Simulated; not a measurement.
Run this with the program, Python API and show what comes out.

`ccl2se.py`:
```python
# -*- coding: utf-8 -*-
"""Vertical ionisation energy and electron affinity of CCl2Se."""

import dft as az
from ase import Atoms


def energy(molecule, charge=0, unpaired=0):
    calc = molecule.calculation().basis(gaussian="def2-SVPD").functional("hf")
    if charge:
        calc = calc.charge(charge)
    if unpaired:
        calc = calc.spin("collinear", total=unpaired)
    report = calc.run(threads=1, pin="off").report
    if report["published_state_doubts"]:
        print("  doubts:", report["published_state_doubts"])
    return report["free_energy_ev"]


def main():
    atoms = Atoms(["Cl", "C", "Cl", "Se"], positions=[
        [1.3282, -0.5593, 1.1322],
        [0.0214, -0.0007, 0.0087],
        [-1.4758, -0.9408, -0.1694],
        [0.1817, 1.4405, -0.9917],
    ])
    geometry = az.Crystal.molecule_from_ase(atoms)

    # delta-SCF style differences, no relaxation
    parent = energy(geometry, 0, 0)
    cation = energy(geometry, 1, 1)
    print(f"E(N)   = {parent:.5f} eV")
    print(f"E(N-1) = {cation:.5f} eV  (1 unpaired)")
    print(f"vertical ionisation energy {cation - parent:.3f} eV")
    anion = energy(geometry, -1, 1)
    print(f"E(N+1) = {anion:.5f} eV  (1 unpaired)")
    print(f"vertical electron affinity {parent - anion:.3f} eV" + ("" if anion < parent else " (unbound in this basis)"))
    print(f"fundamental gap IP - EA = {cation + anion - 2 * parent:.3f} eV")


if __name__ == "__main__":
    main()
```

Output of `python ccl2se.py`:
```text
E(N)   = -91322.50832 eV
E(N-1) = -91314.32993 eV  (1 unpaired)
vertical ionisation energy 8.178 eV
E(N+1) = -91324.00943 eV  (1 unpaired)
vertical electron affinity 1.501 eV
fundamental gap IP - EA = 6.677 eV
```

At this unrelaxed geometry removing an electron costs 8.18 eV and adding one releases 1.50 eV.

Notes:
- Total energies depend on the basis set; only differences at equal settings carry meaning.
- The geometry is a force-field or estimated start, not a minimum of this method, and the basis set is short of its limit. All parts are taken at fixed geometry, without zero-point energy. At an unrelaxed start these energies can be a whole eV from those at the minimum, and a small affinity can change sign.
- The expectation value of S² is noticeably off S(S+1) in at least one run, so that state is spin-contaminated.
- Hartree-Fock leaves correlation out, so bond, atomisation and ionisation energies come out well too low.
- Wall time of the script: 28 s on 1 thread of Arm Neoverse V2 (shared host), peak memory 0.54 GiB.
